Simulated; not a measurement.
# MnHg3: a trial structure relaxed, part 2 of 2

Where does MnHg3 go from the start given, Cu3Au (L1_2) type (Pm-3m, No. 221)?

DFT PBE, scalar-relativistic, plane waves, PAW.

### Step 3. The relaxation

input.yaml

```yaml
crystal:
  lattice:
    - [4.4181193611, 0.0, 0.0]
    - [0.0, 4.4181193611, 0.0]
    - [0.0, 0.0, 4.4181193611]
  atoms:
    - { symbol: Mn, position: [0.0, 0.0, 0.0], spin: 4.53 }
    - { symbol: Hg, position: [0.0, 0.5, 0.5] }
    - { symbol: Hg, position: [0.5, 0.0, 0.5] }
    - { symbol: Hg, position: [0.5, 0.5, 0.0] }
basis:
  ecutwfc: 420
kpoints:
  mp_grid: { grid: [10, 10, 10] }
hamiltonian:
  xc: pbe
scf:
  occupations: { method: gaussian, width: 0.1 }
output:
  forces: true
  stress: true
  eigenvalues: true
  populations: true
magnetization:
  spin_polarized: true
relax:
  adjacent_minimum: "off"
  f_tol: 0.01
  max_steps: 80
  cell: { stress_tol: 0.05 }
```

Run with:

```
$ dft run input.yaml --threads 1 --pin off --max-ram 2560MiB --backend cpu --events-out ev --progress --plain --runs-dir out
```

Standard output:

```text
Warning: RAYON_NUM_THREADS=1 ignored (pool sized by the plan → 1); use --threads N
Engine: dft, aarch64-unknown-linux-gnu
Pseudopotentials: kind: paw
Pseudopotential: Mn, paw, valence charge 15, recommended cutoff 420 eV (normal), Mn.paw
Pseudopotential: Hg, paw, valence charge 20, recommended cutoff 420 eV (normal), Hg.paw
Functional definition: PBE
  parameter kappa = 0.804
  parameter beta = 0.06672455060314922
  exchange = pbe_x(kappa = kappa, mu = beta*pi^2/3)
  correlation = pbe_c(beta = beta)
Crystal: 4 atoms, lattice volume = 86.241 Å³
Basis set: ecut = 420 eV, 1743 PW (Γ), exchange–correlation on 60×60×60 points (8 copies of the dense FFT grid, shifted against one another)
Bands: 48, of which v1, the nominal top of the filled ones, is band 38 counted from 1 (37 counted from 0)
Symmetry: 48 space group operations
Space group: Pm-3m (ITA 221), of the structure as read, at distance tolerance 4.4e-5 Å
Magnetic group: BNS 221.92 (UNI 1594), of the structure as read, at distance tolerance 4.4e-5 Å
k-points: 56 of 1000
Non-local potential: Mn, projectors of the file, l = 0: 3, l = 1: 2, l = 2: 3, l = 3: 1
Non-local potential: Hg, projectors of the file, l = 0: 3, l = 1: 2, l = 2: 2, l = 3: 1
PAW form: soft (Blöchl's): semilocal exchange-correlation on the pseudo side does not see the compensation charge
PAW one-centre angular grid: Mn, 590 points (default); XC on 64 Gauss nodes
PAW one-centre angular grid: Hg, 590 points (default); XC on 64 Gauss nodes
Initial density: superposition of atomic densities (chi_scale 0.1, normalization cell)
Starting moments: Σ|m| = 4.53 μB on 1 of 4 sites
Initial wavefunctions: pseudopotential atomic-orbital guess
Functional: x = pbe(κ = 0.804, μ = 0.2195149727645171), c = pbe(β = 0.06672455060314922)
SCF iter   1: F=—  HF=-45337.908395 eV  |F-HF|=—  |Δ(HF+E_count)|=         —  Δρ=2.42e-2 (↑2.42e-2 ↓2.41e-2)  dr2=2.66e0  dr2_m=6.56e-3  M=4.227 μB ∫|m|=4.475 μB  β_m=0.30  ethr=3.10e-3  ⟨swp⟩=6.5  Hψ=18106  notcnv=0  defer=33
Mixer restart at iter 1: flushing history
preconditioner: auto → Kerker (q_TF=auto, 2.666 Å⁻¹)  [metal: Δε(μ)=0.023 eV  Ē_g=10.140 eV  σ=0.100 eV  W_gap=0.13  n_scr=26 (ndim 8)  ℏωp=26.2 eV  f_vac=0.000  D(μ)=2.71/eV (n_scr^D=18)]
spin=Collinear: Kerker preconditioning applied to the charge; magnetization (m = ρ↑ − ρ↓) channel mixes plain (no charge-response kernel on spin).
SCF iter   2: F=—  HF=-45338.027010 eV  |F-HF|=—  |Δ(HF+E_count)|=   1.19e-1  Δρ=1.65e-2 (↑1.31e-2 ↓1.65e-2)  dr2=1.23e0  dr2_m=5.68e-3  M=4.210 μB ∫|m|=4.472 μB  β_m=0.52  ethr=3.10e-3  ⟨swp⟩=2.0  Hψ=6998  notcnv=0  defer=417
SCF iter   3: F=—  HF=-45338.039040 eV  |F-HF|=—  |Δ(HF+E_count)|=   1.20e-2  Δρ=6.69e-3 (↑4.12e-3 ↓6.69e-3)  dr2=2.06e-1  dr2_m=4.14e-3  M=4.160 μB ∫|m|=4.453 μB  β_m=0.62  ethr=1.64e-3  ⟨swp⟩=2.8  Hψ=8330  notcnv=0  defer=440
SCF iter   4: F=—  HF=-45337.995238 eV  |F-HF|=—  |Δ(HF+E_count)|=         —  Δρ=3.29e-3 (↑3.29e-3 ↓2.60e-3)  dr2=2.27e-2  dr2_m=1.70e-4  M=4.176 μB ∫|m|=4.468 μB  β_m=0.62  ethr=2.75e-4  ⟨swp⟩=2.1  Hψ=7381  notcnv=0  defer=440
Mixer restart at iter 4: flushing history
SCF iter   5: F=—  HF=-45338.002717 eV  |F-HF|=—  |Δ(HF+E_count)|=   7.48e-3  Δρ=1.87e-3 (↑1.20e-3 ↓1.87e-3)  dr2=5.63e-3  dr2_m=9.44e-4  M=4.206 μB ∫|m|=4.487 μB  β_m=0.77  ethr=3.02e-5  ⟨swp⟩=2.0  Hψ=8876  notcnv=0  defer=440
SCF iter   6: F=—  HF=-45338.006239 eV  |F-HF|=—  |Δ(HF+E_count)|=   3.52e-3  Δρ=1.85e-3 (↑5.96e-4 ↓1.85e-3)  dr2=4.26e-3  dr2_m=4.32e-4  M=4.236 μB ∫|m|=4.508 μB  β_m=0.88  ethr=7.50e-6  ⟨swp⟩=1.1  Hψ=5383  notcnv=0  defer=440
SCF iter   7: F=—  HF=-45338.007044 eV  |F-HF|=—  |Δ(HF+E_count)|=   8.06e-4  Δρ=1.02e-3 (↑1.02e-3 ↓2.91e-4)  dr2=5.42e-4  dr2_m=1.50e-4  M=4.246 μB ∫|m|=4.515 μB  β_m=0.92  ethr=5.68e-6  ⟨swp⟩=2.0  Hψ=9813  notcnv=0  defer=440
SCF iter   8: F=—  HF=-45338.006880 eV  |F-HF|=—  |Δ(HF+E_count)|=   1.64e-4  Δρ=4.31e-4 (↑4.31e-4 ↓1.89e-4)  dr2=1.98e-4  dr2_m=1.31e-5  M=4.243 μB ∫|m|=4.512 μB  β_m=0.96  ethr=7.23e-7  ⟨swp⟩=2.0  Hψ=8595  notcnv=0  defer=440
SCF iter   9: F=—  HF=-45338.006857 eV  |F-HF|=—  |Δ(HF+E_count)|=   2.35e-5  Δρ=9.79e-5 (↑9.79e-5 ↓5.61e-5)  dr2=1.94e-5  dr2_m=4.26e-7  M=4.243 μB ∫|m|=4.512 μB  β_m=0.98  ethr=2.64e-7  ⟨swp⟩=2.0  Hψ=8080  notcnv=0  defer=440
SCF iter  10: F=—  HF=-45338.006843 eV  |F-HF|=—  |Δ(HF+E_count)|=   1.31e-5  Δρ=1.07e-5 (↑7.45e-6 ↓1.07e-5)  dr2=4.33e-7  dr2_m=1.06e-8  M=4.243 μB ∫|m|=4.512 μB  β_m=0.99  ethr=2.59e-8  ⟨swp⟩=2.0  Hψ=8043  notcnv=0  defer=440
SCF iter  11: F=—  HF=-45338.006843 eV  |F-HF|=—  |Δ(HF+E_count)|=   3.54e-8  Δρ=2.91e-6 (↑2.91e-6 ↓2.88e-6)  dr2=3.04e-8  dr2_m=1.40e-9  M=4.243 μB ∫|m|=4.512 μB  β_m=0.99  ethr=5.78e-10  ⟨swp⟩=2.0  Hψ=7090  notcnv=0  defer=440
SCF iter  12: F=-45338.006843 eV  HF=-45338.006843 eV  |F-HF|=5.17e-10  |Δ(HF+E_count)|=   9.30e-9  Δρ=9.09e-7 (↑6.22e-7 ↓9.09e-7)  dr2=1.35e-9  dr2_m=9.71e-11  M=4.243 μB ∫|m|=4.512 μB  ethr=4.05e-11  ⟨swp⟩=8.2  Hψ=21556  notcnv=0
SCF 1 converged in 12 iterations: F = -45338.006843 eV  dr2 = 1.35e-9
relax step   1: F+E_penalty+E_count = -45338.00684339 eV  Δ(F+E_penalty+E_count) = +0.000e0 eV  max|allowed force component| = 6.232e-29 eV/Å  Δτ_max = 0.0000 Å  P = -0.247 GPa  Ω = 86.241 Å³  (12 SCF iters, dr2 threshold 1.00e-7 eV, accepted)
Crystal: 4 atoms, lattice volume = 85.735 Å³
Initial density: handed on by an earlier stage of this run
Starting moments: Σ|m| = 4.53 μB on 1 of 4 sites; this step starts from the density that it was given
Initial wavefunctions: those handed on with the density
iter 1 solved again at ethr=3.14e-7 eV; its pass at ethr=3.10e-3 eV (dr2=2.36e-4 eV) is discarded
SCF iter   1: F=—  HF=-45338.007398 eV  |F-HF|=—  |Δ(HF+E_count)|=         —  Δρ=4.26e-4 (↑3.68e-4 ↓4.26e-4)  dr2=3.52e-4  dr2_m=8.74e-5  M=4.229 μB ∫|m|=4.504 μB  β_m=0.65  ethr=3.14e-7  ⟨swp⟩=2.0  Hψ=22146  notcnv=0
preconditioner: auto → Kerker (q_TF=auto, 2.380 Å⁻¹)  [metal: Δε(μ)=0.015 eV  Ē_g=10.654 eV  σ=0.100 eV  W_gap=0.09  n_scr=18 (ndim 8)  ℏωp=26.3 eV  f_vac=0.000  D(μ)=2.89/eV (n_scr^D=26)]
spin=Collinear: Kerker preconditioning applied to the charge; magnetization (m = ρ↑ − ρ↓) channel mixes plain (no charge-response kernel on spin).
SCF iter   2: F=—  HF=-45338.007388 eV  |F-HF|=—  |Δ(HF+E_count)|=   9.57e-6  Δρ=2.18e-4 (↑1.78e-4 ↓2.18e-4)  dr2=1.08e-4  dr2_m=2.30e-5  M=4.228 μB ∫|m|=4.503 μB  β_m=0.65  ethr=3.14e-7  ⟨swp⟩=2.1  Hψ=7510  notcnv=0
SCF iter   3: F=—  HF=-45338.007383 eV  |F-HF|=—  |Δ(HF+E_count)|=   5.68e-6  Δρ=7.50e-5 (↑4.63e-5 ↓7.50e-5)  dr2=3.08e-5  dr2_m=8.54e-7  M=4.226 μB ∫|m|=4.503 μB  β_m=0.82  ethr=1.44e-7  ⟨swp⟩=1.9  Hψ=5880  notcnv=0
SCF iter   4: F=—  HF=-45338.007371 eV  |F-HF|=—  |Δ(HF+E_count)|=   1.11e-5  Δρ=5.18e-5 (↑5.18e-5 ↓3.20e-5)  dr2=3.29e-6  dr2_m=1.02e-7  M=4.226 μB ∫|m|=4.502 μB  β_m=0.76  ethr=4.10e-8  ⟨swp⟩=2.0  Hψ=6076  notcnv=0
SCF iter   5: F=—  HF=-45338.007372 eV  |F-HF|=—  |Δ(HF+E_count)|=   3.71e-7  Δρ=2.51e-5 (↑1.86e-5 ↓2.51e-5)  dr2=2.27e-7  dr2_m=3.32e-7  M=4.226 μB ∫|m|=4.502 μB  β_m=0.83  ethr=4.39e-9  ⟨swp⟩=2.0  Hψ=9277  notcnv=0
SCF iter   6: F=—  HF=-45338.007374 eV  |F-HF|=—  |Δ(HF+E_count)|=   2.07e-6  Δρ=1.78e-5 (↑3.59e-6 ↓1.78e-5)  dr2=3.09e-7  dr2_m=5.99e-8  M=4.227 μB ∫|m|=4.503 μB  β_m=0.92  ethr=3.03e-10  ⟨swp⟩=2.0  Hψ=7808  notcnv=0
SCF iter   7: F=—  HF=-45338.007375 eV  |F-HF|=—  |Δ(HF+E_count)|=   7.78e-7  Δρ=6.48e-6 (↑6.48e-6 ↓2.99e-6)  dr2=3.83e-8  dr2_m=5.60e-9  M=4.227 μB ∫|m|=4.503 μB  β_m=0.96  ethr=3.03e-10  ⟨swp⟩=2.4  Hψ=9360  notcnv=0
SCF iter   8: F=-45338.007375 eV  HF=-45338.007375 eV  |F-HF|=4.66e-10  |Δ(HF+E_count)|=   5.99e-9  Δρ=1.07e-6 (↑8.03e-7 ↓1.07e-6)  dr2=1.61e-9  dr2_m=4.50e-10  M=4.227 μB ∫|m|=4.503 μB  ethr=5.10e-11  ⟨swp⟩=2.1  Hψ=14509  notcnv=0
SCF 2 converged in 8 iterations: F = -45338.007375 eV  dr2 = 1.61e-9
relax step   2: F+E_penalty+E_count = -45338.00737466 eV  Δ(F+E_penalty+E_count) = -5.313e-4 eV  max|allowed force component| = 2.340e-29 eV/Å  Δτ_max = 0.0000 Å  P = +0.020 GPa  Ω = 85.735 Å³  energy of the carried Pulay correction = +1.697e-4 eV  (8 SCF iters, dr2 threshold 1.53e-7 eV, accepted)
Initial wavefunctions: pseudopotential atomic-orbital guess (no wavefunctions were taken with the density)
iter 1 solved again at ethr=3.45e-9 eV; its pass at ethr=3.10e-3 eV (dr2=2.59e-6 eV) is discarded
SCF iter   1: F=—  HF=-45338.007203 eV  |F-HF|=—  |Δ(HF+E_count)|=         —  Δρ=8.07e-6 (↑7.22e-6 ↓8.07e-6)  dr2=4.45e-8  dr2_m=2.83e-9  M=4.227 μB ∫|m|=4.503 μB  β_m=0.65  ethr=3.45e-9  ⟨swp⟩=4.2  Hψ=35433  notcnv=0
preconditioner: auto → Kerker (q_TF=auto, 2.380 Å⁻¹)  [metal: Δε(μ)=0.017 eV  Ē_g=10.661 eV  σ=0.100 eV  W_gap=0.10  n_scr=18 (ndim 8)  ℏωp=26.3 eV  f_vac=0.000  D(μ)=2.92/eV (n_scr^D=26)]
spin=Collinear: Kerker preconditioning applied to the charge; magnetization (m = ρ↑ − ρ↓) channel mixes plain (no charge-response kernel on spin).
SCF iter   2: F=—  HF=-45338.007203 eV  |F-HF|=—  |Δ(HF+E_count)|=   2.34e-7  Δρ=3.12e-6 (↑2.92e-6 ↓3.12e-6)  dr2=1.05e-8  dr2_m=4.53e-10  M=4.227 μB ∫|m|=4.503 μB  β_m=0.62  ethr=5.94e-11  ⟨swp⟩=2.5  Hψ=9676  notcnv=0
SCF iter   3: F=—  HF=-45338.007203 eV  |F-HF|=—  |Δ(HF+E_count)|=   1.00e-9  Δρ=8.53e-7 (↑8.53e-7 ↓7.43e-7)  dr2=7.52e-10  dr2_m=2.20e-11  M=4.227 μB ∫|m|=4.503 μB  β_m=0.59  ethr=1.40e-11  ⟨swp⟩=2.1  Hψ=6506  notcnv=0
SCF iter   4: F=—  HF=-45338.007203 eV  |F-HF|=—  |Δ(HF+E_count)|=   1.29e-9  Δρ=5.28e-7 (↑2.29e-7 ↓5.28e-7)  dr2=2.32e-10  dr2_m=6.31e-11  M=4.227 μB ∫|m|=4.503 μB  β_m=0.73  ethr=1.00e-12  ⟨swp⟩=2.0  Hψ=8705  notcnv=0
SCF iter   5: F=—  HF=-45338.007203 eV  |F-HF|=—  |Δ(HF+E_count)|=   1.14e-9  Δρ=5.65e-7 (↑1.23e-7 ↓5.65e-7)  dr2=4.40e-10  dr2_m=6.80e-11  M=4.227 μB ∫|m|=4.503 μB  β_m=0.86  ethr=1.00e-12  ⟨swp⟩=1.5  Hψ=5704  notcnv=0
SCF iter   6: F=—  HF=-45338.007203 eV  |F-HF|=—  |Δ(HF+E_count)|=  7.20e-10  Δρ=3.52e-7 (↑1.92e-7 ↓3.52e-7)  dr2=2.08e-10  dr2_m=4.59e-11  M=4.227 μB ∫|m|=4.503 μB  β_m=0.93  ethr=1.00e-12  ⟨swp⟩=1.9  Hψ=6943  notcnv=0
SCF iter   7: F=—  HF=-45338.007203 eV  |F-HF|=—  |Δ(HF+E_count)|=  1.60e-10  Δρ=7.72e-8 (↑7.39e-8 ↓7.72e-8)  dr2=2.79e-11  dr2_m=7.14e-14  M=4.227 μB ∫|m|=4.503 μB  β_m=0.97  ethr=1.00e-12  ⟨swp⟩=1.8  Hψ=5816  notcnv=0
SCF iter   8: F=-45338.007203 eV  HF=-45338.007203 eV  |F-HF|=2.91e-11  |Δ(HF+E_count)|=  2.91e-11  Δρ=1.06e-7 (↑1.62e-8 ↓1.06e-7)  dr2=1.55e-11  dr2_m=1.93e-12  M=4.227 μB ∫|m|=4.503 μB  ethr=1.00e-12  ⟨swp⟩=3.0  Hψ=15834  notcnv=0
SCF 3 converged in 8 iterations: F = -45338.007203 eV  dr2 = 1.55e-11
relax step   3: F+E_penalty+E_count = -45338.00720323 eV  Δ(F+E_penalty+E_count) = +1.714e-4 eV  max|allowed force component| = 8.612e-30 eV/Å  Δτ_max = 0.0000 Å  P = +0.020 GPa  Ω = 85.735 Å³  stress off target by 2.03e-2 GPa  SCF on the basis re-selected at this cell (its energy is not comparable with the rows above)  (8 SCF iters)
basis re-selected at this cell: Δ(F+E_penalty+E_count) = +1.714e-4 eV, ΔP = +0.001 GPa vs the last step (what re-selecting the basis moved, of the pressure what is left beyond the Pulay correction that the steps carried, after the strain that the cell walked since its last selection, with what the two solves' SCF thresholds leave and, on support functions, any second-order correction that the steps lacked; it is no measure of the basis error at this ecutwfc). This SCF's stress stands 2.03e-2 GPa from its target on what of the cell is left free (relax.cell.stress_tol is 5.00e-2 GPa) and its largest allowed force component is 8.61e-30 eV/Å (relax.f_tol is 1.00e-2 eV/Å): within both
SCF converged after 8 iterations
Magnetization: 4.2270 μB (39.6135 up, 35.3865 down)
Absolute magnetization: 4.5050 μB (∫|ρ↑−ρ↓|, with the PAW one-centre terms)
Spin contamination: 0.2644 ħ² per cell (⟨S²⟩ above its minimum at these occupations)
Per-site moments (μB) at R_I (Å): [(4.2216165256772635, 1.2861584888048343), (-0.01049342872062343, 1.2861584888048343), (-0.010493428720623003, 1.2861584888048343), (-0.010493428720623301, 1.2861584888048343)]
Free energy (F): -45338.007203 eV
Harris-Foulkes:  -45338.007203 eV  (|F-HF|=2.91e-11)
Internal energy: -45337.992613 eV  (E = F + TS)
E sigma→0 (E₀):  -45337.999908 eV
Entropy (-TS):   -0.014590 eV (-3.648 meV/atom)
Fermi energy:    15.158740 eV
--- Per-component energies (eV) ---
  E_band       = -1402.414341
  E_kinetic    = 2110.617933
  E_local      = -9396.295311  (includes V_loc(G=0)·N_el)
  E_nonlocal   = 467.139191
  E_hartree    = 3989.408772
  E_xc         = -773.104976
  E_vxc        = -929.976116  (∫ρ·V_xc dr)
  E_paw        = -31139.234640  (= ΣΔE_a)
  E_vpaw       = -1632.720547  (= ΣTr[D̂ρ^β])
  E_aug_tail   = 0.002820  (compensation charges beyond the density's cutoff)
  E_ewald      = -10596.526402
  E_smearing   = -0.014590  (= −TS)
  E_closure    = -0.000000  (closes the sum)
  Σ components = -45338.007203   (vs F -45338.007203, Δ=0.00e0)
--- Forces (eV/Å), atoms counted from 1 ---
  atom   1  Mn    -0.00000000    -0.00000000     0.00000000
  atom   2  Hg     0.00000000     0.00000000    -0.00000000
  atom   3  Hg     0.00000000    -0.00000000    -0.00000000
  atom   4  Hg     0.00000000    -0.00000000     0.00000000
  max |Σ_I F_I| component: 1.60e-29 eV/Å
--- Stress (GPa, compression-positive) ---
        0.020256       0.000000       0.000000
        0.000000       0.020256       0.000000
       -0.000000       0.000000       0.020256
  P = ⅓ Tr σ = 0.0203 GPa (0.203 kbar)
--- Band table (eV; the first three rows and the last of 112) ---
  k-point 0 ↑: bands = ["-99.9747", "-99.9727", "-99.9727", "-66.5276", "-48.4301", "-48.4301", "-48.4301", "-48.4127", "-48.4127", "-48.4127", "-48.3902", "-48.3902", "-48.3902", "-35.2841", "-35.2841", "-35.2841", "5.7506", "6.7613", "6.9902", "6.9902", "6.9902", "7.2083", "7.2083", "8.2167", "8.2167", "8.2167", "8.7328", "8.7328", "9.1151", "9.3172", "9.3172", "9.3172", "12.2182", "12.2182", "12.5948", "12.5948", "12.5948", "14.7959", "14.7959", "14.7959", "16.1237", "16.1237", "18.4499", "22.3776", "22.3776", "22.3776", "22.4657", "22.4657"]
  k-point 1 ↑: bands = ["-99.9747", "-99.9728", "-99.9727", "-66.5276", "-48.4296", "-48.4296", "-48.4293", "-48.4128", "-48.4128", "-48.4126", "-48.3911", "-48.3906", "-48.3906", "-35.2841", "-35.2841", "-35.2841", "5.8386", "6.8016", "7.0051", "7.0255", "7.0255", "7.2234", "7.2537", "8.1993", "8.2178", "8.2178", "8.6983", "8.7352", "9.0836", "9.2320", "9.2320", "9.3173", "12.1489", "12.2149", "12.5297", "12.5297", "12.5928", "13.8319", "15.0062", "15.0062", "16.1009", "16.9261", "18.8161", "22.0999", "22.1216", "22.1216", "22.1309", "22.5704"]
  k-point 2 ↑: bands = ["-99.9745", "-99.9729", "-99.9727", "-66.5276", "-48.4282", "-48.4282", "-48.4268", "-48.4131", "-48.4131", "-48.4127", "-48.3936", "-48.3917", "-48.3917", "-35.2842", "-35.2841", "-35.2841", "6.0934", "6.9166", "7.0464", "7.1300", "7.1300", "7.2694", "7.3829", "8.1513", "8.2176", "8.2176", "8.6017", "8.7398", "8.9924", "9.0072", "9.0072", "9.3175", "11.7208", "12.2057", "12.3904", "12.3904", "12.5877", "12.8098", "15.5606", "15.5606", "16.0382", "17.4351", "20.1657", "21.3722", "21.3722", "21.3973", "21.6078", "23.0007"]
  k-point 55 ↓: bands = ["-99.9648", "-99.9648", "-99.9648", "-62.1434", "-48.4283", "-48.4185", "-48.4185", "-48.4185", "-48.3876", "-48.3876", "-48.3876", "-48.3820", "-48.3820", "-30.9784", "-30.9784", "-30.9784", "6.9019", "6.9019", "6.9019", "6.9766", "7.7206", "7.7206", "7.7206", "8.2985", "8.2985", "8.2985", "8.4872", "8.4872", "9.1473", "9.1473", "9.1473", "12.8057", "12.8057", "12.8057", "13.1138", "13.4648", "13.4648", "13.4648", "16.3744", "16.3744", "16.9984", "16.9984", "16.9984", "17.6297", "27.7449", "27.8186", "27.8186", "27.8186"]
--- Relaxed structure (2 steps of the walk, 2 accepted, 1 SCFs on fresh bases) ---
  F+E_penalty+E_count = -45338.00720323 eV   max|allowed force component| = 8.612e-30 eV/Å   (the final SCF, on the basis selected at the relaxed cell)
  cell:  # Å, volume = 85.7347 Å³
    - [4.409461280555348, -6.494998119743412e-35, 0.0]
    - [-6.494998119743412e-35, 4.409461280555348, 0.0]
    - [0.0, 0.0, 4.409461280555348]
  atoms:
    - { symbol: Mn, position: [-1.844697596325697e-36, 4.2569944530593016e-38, -2.837996302039536e-38] }
    - { symbol: Hg, position: [1.9014575223664867e-36, 0.5, 0.5] }
    - { symbol: Hg, position: [0.5, 4.256994453059265e-38, 0.5] }
    - { symbol: Hg, position: [0.5, 0.5, 1.986597411427674e-37] }
--- Löwdin populations: 4 sites ---
  site symbol       q [e]    m [muB]
     0     Mn     14.7472     4.3434
     1     Hg     19.5680     0.0190
     2     Hg     19.5680     0.0190
     3     Hg     19.5680     0.0190
  spilling = 0.020653 (of n_electrons = 75.000000)
```

Run time: 89 s. Hardware: 1 thread of Arm Neoverse V2, shared host; peak memory 0.59 GiB.

Relaxation path:

```csv
step,E - E(step 1) (eV/cell),largest force component (eV/Å),pressure (GPa),volume (Å³)
1,0.0000,0.0000,-0.25,86.24
2,-0.0005,0.0000,0.02,85.73
3,-0.0004,0.0000,0.02,85.73
```

Step 1 is the start. Step 3 repeats the geometry before it on a plane-wave basis chosen anew for that cell, so its energy need not be comparable with the rows above.

|  | before | after | change |
| --- | --- | --- | --- |
| a (Å) | 4.418 | 4.409 | -0.2 % |
| b (Å) | 4.418 | 4.409 | -0.2 % |
| c (Å) | 4.418 | 4.409 | -0.2 % |
| volume (Å³/atom) | 21.56 | 21.43 | -0.6 % |
| shortest distance (Å) | 3.124 | 3.118 | -0.2 % |
| space group (0.01 Å) | Pm-3m | Pm-3m | same |

The run keeps the 48 symmetry operations of the start, so it could not have lowered the symmetry.

Site by site:

```csv
atom,moment in the atom's sphere (μB),Löwdin electrons
Mn1,4.22,14.75
Hg2,-0.01,19.57
Hg3,-0.01,19.57
Hg4,-0.01,19.57
```

The Löwdin counts miss 1.55 of the 75 electrons, which the atomic orbitals do not span, so they are no charges.

### Step 4. Results

The summary covers parts 1 to 2. Changes of volume or cell count from the first structure of part 1.

Formation energies count from the elements, computed with the same settings in runs not shown here.

```
                          quantity                                                                      value
                              cell  a = 4.409 Å, b = 4.409 Å, c = 4.409 Å, α = 90.00°, β = 90.00°, γ = 90.00°
                       space group                                                            Pm-3m (No. 221)
                            volume                                                              21.43 Å³/atom
                   gap on the mesh                                                               none (metal)
formation energy from the elements                                                             +0.296 eV/atom
                    largest moment                                                                    4.22 μB
```

What this shows: The space group stayed Pm-3m, and from the first guess the volume went from 21.56 to 21.43 Å³/atom. The formation energy of +0.30 eV/atom is positive, so the elements lie lower than this structure; another structure of the compound can lie lower. Spin-orbit coupling is left out for Hg.
